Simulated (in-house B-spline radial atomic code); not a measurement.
**Mt: excited configurations**

Aim: the energies of several excited configurations of Mt above a reference configuration, each from its own self-consistent run.

The numbers are computed with in-house B-spline radial atomic code version 1 (scalar-relativistic (spin-free one-electron X2C) CAM-B3LYP, spin-polarised, spherical density, exact exchange averaged over the configuration, Fermi nucleus, basis-set limit), except any that are marked as measured or tabulated.

### 1 The system

| Quantity | Value |
| --- | --- |
| element | meitnerium (Z = 109) |
| charge | 0 |
| electrons | 109 |
| configuration | [Rn] 5f14 6d7 7s2 |
| Hamiltonian | scalar-relativistic (X2C) |
| nucleus | Fermi, rms radius 6.020 fm |

Outer shells as boxes (Hund's rule):

[Rn] 5f14 6d7 7s2
```
[Rn] core
5f [↑↓][↑↓][↑↓][↑↓][↑↓][↑↓][↑↓]
6d [↑↓][↑↓][↑ ][↑ ][↑ ]
7s [↑↓]
```

Where spins are not typed, each open shell is filled with up spins first.

### 2 The base configuration

The run's settings:

```ini
Z = 109
electrons = 109.0
configuration = [Rn] 5f14 6d7 7s2
hamiltonian = x2c
method = camb3lyp
spin_polarised = True
nucleus = fermi
rms_radius = 6.019619753085271
mass_number = 277
atomic_mass = 277.153525
speed_of_light = 137.035999084
exact_exchange = averaged over the configuration
```

The run is started by

```bash
python run_scf.py task.json out
```

The settings of every run stand in task.json; they run in order.

Main fields of the result record, rounded:

```text
{
  "status": "converged",
  "scf [iteration, energy, orbital gradient]": [
    [1, -43680.8960105, 2.83],
    [2, -43685.1037481, 0.382],
    [3, -43686.7139876, 0.102],
    [4, -43686.7909597, 0.0462],
    [5, -43686.7935397, 0.013],
    [6, -43686.7944482, 0.00633],
    [7, -43686.7957629, 0.00111],
    [8, -43686.7958118, 9.38e-05],
    [9, -43686.7958122, 1.78e-05],
    [10, -43686.7958122, 2.12e-06],
    [11, -43686.7958122, 1.1e-07]
  ],
  "energy [hartree]": {"total": -43686.7958122, "kinetic": 60580.7496427, "nuclear": -119417.453409, "coulomb": 15830.3224928, "exact_exchange": -135.25313316, "xc": -545.161405376},
  "orbitals [hartree, bohr; first row names the columns]": [
    ["name", "occ", "eps", "<r>", "<r^2>", "<1/r>", "r_max"],
    ["1s up", 1.0, -6527.9884, 0.0092867, 0.00013037, 215.38, 0.004518],
    ["1s down", 1.0, -6527.9885, 0.0092867, 0.00013037, 215.38, 0.004518],
    ["2s up", 1.0, -1311.388, 0.042105, 0.0021819, 53.486, 0.035903],
    ["2s down", 1.0, -1311.3842, 0.042105, 0.0021819, 53.486, 0.035903],
    ["2p up", 3.0, -1020.4852, 0.041879, 0.0021787, 31.562, 0.031839],
    ["2p down", 3.0, -1020.4815, 0.041879, 0.0021787, 31.562, 0.031839],
    ["3s up", 1.0, -349.4275, 0.11196, 0.014536, 18.031, 0.10443],
    ["3s down", 1.0, -349.42627, 0.11196, 0.014536, 18.031, 0.10443],
    ["3p up", 3.0, -271.1265, 0.11981, 0.016804, 12.364, 0.11087],
    ["3p down", 3.0, -271.12521, 0.11981, 0.016804, 12.364, 0.11087],
    ["3d up", 5.0, -214.35322, 0.11185, 0.014622, 10.71, 0.092331],
    ["3d down", 5.0, -214.35044, 0.11185, 0.014622, 10.71, 0.092332],
    ["4s up", 1.0, -98.487565, 0.24069, 0.065641, 7.4392, 0.23177],
    ["4s down", 1.0, -98.484236, 0.2407, 0.065641, 7.4391, 0.23178],
    ["4p up", 3.0, -72.920075, 0.26582, 0.080452, 5.5433, 0.25483],
    ["4p down", 3.0, -72.917123, 0.26582, 0.080451, 5.5433, 0.25484],
    ["4d up", 5.0, -51.570116, 0.2769, 0.0882, 4.8216, 0.25949],
    ["4d down", 5.0, -51.566163, 0.2769, 0.0882, 4.8215, 0.2595],
    ["5s up", 1.0, -24.8608, 0.47988, 0.25778, 3.3316, 0.46422],
    ["5s down", 1.0, -24.852539, 0.4799, 0.25781, 3.3315, 0.46422],
    ["5p up", 3.0, -16.361, 0.5475, 0.33667, 2.5838, 0.52385],
    ["5p down", 3.0, -16.35341, 0.54755, 0.33672, 2.5834, 0.52389],
    ["4f up", 7.0, -32.266468, 0.26417, 0.080544, 4.4366, 0.21914],
    ["4f down", 7.0, -32.263613, 0.26417, 0.080539, 4.4367, 0.21914],
    ["5d up", 5.0, -8.7501926, 0.62639, 0.44489, 2.1498, 0.58201],
    ["5d down", 5.0, -8.7423729, 0.62636, 0.44477, 2.1496, 0.58213],
    ["6s up", 1.0, -4.304822, 1.0075, 1.1328, 1.4134, 0.93722],
    ["6s down", 1.0, -4.2710768, 1.0033, 1.123, 1.421, 0.93538],
    ["6p up", 3.0, -2.0955449, 1.2583, 1.78, 1.0497, 1.1297],
    ["6p down", 3.0, -2.0260536, 1.2492, 1.7538, 1.0592, 1.1245],
    ["5f up", 7.0, -2.0002438, 0.77832, 0.71064, 1.675, 0.65572],
    ["5f down", 7.0, -1.9865789, 0.7748, 0.70295, 1.6805, 0.65539],
    ["6d up", 5.0, -0.33715818, 1.9571, 4.5152, 0.6641, 1.5371],
    ["6d down", 2.0, -0.2788936, 2.0171, 4.8636, 0.65089, 1.5385],
    ["7s up", 1.0, -0.38785832, 2.6803, 8.1687, 0.48365, 2.27],
    ["7s down", 1.0, -0.34258114, 2.7836, 8.8488, 0.46336, 2.3154]
  ],
  "sum_r [bohr^k]": {"-1": 1184.802, "1": 61.15632, "2": 81.97468}
}
```

Run time: 4.7 s. Hardware: 1 thread, shared host.

### 3 Configuration [Xe] 4f14 5d10 5f14 6s2 6p5 6d7 7s2 8s1

Settings: those of step 2 with these lines changed.

```diff
@@ -2,3 +2,3 @@
 electrons = 109.0
-configuration = [Rn] 5f14 6d7 7s2
+configuration = [Xe] 4f14 5d10 5f14 6s2 6p5 6d7 7s2 8s1
 hamiltonian = x2c
```

Results of the run:

```text
{
  "status": "converged",
  "scf [iteration, energy, orbital gradient]": [
    [1, -43679.1174621, 2.83],
    [2, -43683.8445721, 0.364],
    [3, -43684.7656149, 0.107],
    [4, -43684.8020912, 0.0457],
    [5, -43684.8055494, 0.0102],
    [6, -43684.8059412, 0.00238],
    [7, -43684.8060141, 0.000763],
    [8, -43684.8060302, 6.96e-05],
    [9, -43684.8060308, 3.68e-05],
    [10, -43684.806031, 7.91e-06],
    [11, -43684.806031, 5.73e-07]
  ],
  "energy [hartree]": {"total": -43684.806031, "kinetic": 60578.2086171, "nuclear": -119377.133796, "coulomb": 15793.9447594, "exact_exchange": -134.974037252, "xc": -544.851573914},
  "orbitals [hartree, bohr; first row names the columns]": [
    ["name", "occ", "eps", "<r>"],
    ["1s up", 1.0, -6528.3605, 0.0092867],
    ["1s down", 1.0, -6528.3567, 0.0092867],
    ["2s up", 1.0, -1311.7436, 0.042105],
    ["2s down", 1.0, -1311.737, 0.042105],
    ["2p up", 3.0, -1020.8416, 0.041879],
    ["2p down", 3.0, -1020.8339, 0.041879],
    ["3s up", 1.0, -349.77579, 0.11196],
    ["3s down", 1.0, -349.77186, 0.11196],
    ["3p up", 3.0, -271.47478, 0.11981],
    ["3p down", 3.0, -271.47044, 0.11981],
    ["3d up", 5.0, -214.70095, 0.11185],
    ["3d down", 5.0, -214.69567, 0.11185],
    ["4s up", 1.0, -98.835999, 0.24069],
    ["4s down", 1.0, -98.827871, 0.2407],
    ["4p up", 3.0, -73.268332, 0.26582],
    ["4p down", 3.0, -73.260531, 0.26582],
    ["4d up", 5.0, -51.918233, 0.2769],
    ["4d down", 5.0, -51.910073, 0.2769],
    ["5s up", 1.0, -25.209647, 0.47986],
    ["5s down", 1.0, -25.190949, 0.47993],
    ["5p up", 3.0, -16.709255, 0.54748],
    ["5p down", 3.0, -16.692073, 0.54763],
    ["4f up", 7.0, -32.613883, 0.26417],
    ["4f down", 7.0, -32.607612, 0.26416],
    ["5d up", 5.0, -9.0980865, 0.6263],
    ["5d down", 5.0, -9.0803218, 0.62582],
    ["5f up", 7.0, -2.344034, 0.77592],
    ["5f down", 7.0, -2.3139506, 0.77071],
    ["6s up", 1.0, -4.6451716, 1.0043],
    ["6s down", 1.0, -4.5520981, 0.99824],
    ["6p up", 3.0, -2.4145937, 1.2449],
    ["6p down", 2.0, -2.2999773, 1.2385],
    ["6d up", 5.0, -0.58858253, 1.8138],
    ["6d down", 2.0, -0.49859916, 1.876],
    ["7s up", 1.0, -0.57301801, 2.4819],
    ["7s down", 1.0, -0.51722889, 2.5819],
    ["8s up", 1.0, -0.087929537, 7.6642]
  ],
  "sum_r [bohr^k]": {"-1": 1184.435, "1": 66.05409, "2": 137.8657},
  "energy_minus_base [hartree]": 1.98978123
}
```

Run time: 4.6 s. Hardware: 1 thread, shared host.

energy_minus_base is the energy less that of the reference run.

### 4 Configuration [Xe] 4f14 5d9 5f14 6s2 6p6 6d8 7s2

Settings: those of step 3 with these lines changed.

```diff
@@ -2,3 +2,3 @@
 electrons = 109.0
-configuration = [Xe] 4f14 5d10 5f14 6s2 6p5 6d7 7s2 8s1
+configuration = [Xe] 4f14 5d9 5f14 6s2 6p6 6d8 7s2
 hamiltonian = x2c
```

Results of the run:

```text
{
  "status": "converged",
  "scf [iteration, energy, orbital gradient]": [
    [1, -43672.8011163, 2.82],
    [2, -43677.6300281, 0.352],
    [3, -43678.2676758, 0.113],
    [4, -43678.3045882, 0.0465],
    [5, -43678.3080609, 0.0111],
    [6, -43678.3084385, 0.00321],
    [7, -43678.3086769, 0.000966],
    [8, -43678.3087126, 7.9e-05],
    [9, -43678.3087128, 1.2e-05],
    [10, -43678.3087128, 2.12e-06],
    [11, -43678.3087128, 1.01e-07]
  ],
  "energy [hartree]": {"total": -43678.3087128, "kinetic": 60572.9846172, "nuclear": -119363.87648, "coulomb": 15791.875324, "exact_exchange": -134.77123373, "xc": -544.52094047},
  "orbitals [hartree, bohr; first row names the columns]": [
    ["name", "occ", "eps", "<r>"],
    ["1s up", 1.0, -6528.4908, 0.0092867],
    ["1s down", 1.0, -6528.4905, 0.0092867],
    ["2s up", 1.0, -1311.899, 0.042105],
    ["2s down", 1.0, -1311.8816, 0.042105],
    ["2p up", 3.0, -1020.9963, 0.041879],
    ["2p down", 3.0, -1020.979, 0.041879],
    ["3s up", 1.0, -349.89037, 0.11195],
    ["3s down", 1.0, -349.88207, 0.11195],
    ["3p up", 3.0, -271.5874, 0.1198],
    ["3p down", 3.0, -271.57849, 0.1198],
    ["3d up", 5.0, -214.82075, 0.11184],
    ["3d down", 5.0, -214.80539, 0.11185],
    ["4s up", 1.0, -98.92986, 0.24067],
    ["4s down", 1.0, -98.911574, 0.24068],
    ["4p up", 3.0, -73.357662, 0.26578],
    ["4p down", 3.0, -73.341592, 0.26578],
    ["4d up", 5.0, -52.00707, 0.27684],
    ["4d down", 5.0, -51.986375, 0.27689],
    ["5s up", 1.0, -25.263895, 0.47932],
    ["5s down", 1.0, -25.201766, 0.47914],
    ["5p up", 3.0, -16.740451, 0.54614],
    ["5p down", 3.0, -16.664739, 0.54615],
    ["4f up", 7.0, -32.702178, 0.26409],
    ["4f down", 7.0, -32.68573, 0.26404],
    ["5d up", 5.0, -9.0952164, 0.6229],
    ["5d down", 4.0, -9.0394237, 0.62299],
    ["5f up", 7.0, -2.2801897, 0.76219],
    ["5f down", 7.0, -2.2249507, 0.76266],
    ["6s up", 1.0, -4.4796768, 0.99568],
    ["6s down", 1.0, -4.4378582, 0.9944],
    ["6p up", 3.0, -2.2015677, 1.2356],
    ["6p down", 3.0, -2.1442639, 1.232],
    ["6d up", 5.0, -0.36603297, 1.8838],
    ["6d down", 3.0, -0.32285569, 1.923],
    ["7s up", 1.0, -0.39017373, 2.6457],
    ["7s down", 1.0, -0.35925766, 2.7159]
  ],
  "sum_r [bohr^k]": {"-1": 1184.314, "1": 61.41501, "2": 81.75404},
  "energy_minus_base [hartree]": 8.48709939
}
```

Wall time 4.6 s (1 thread, shared host).

(Continued in part 2 of 2.)
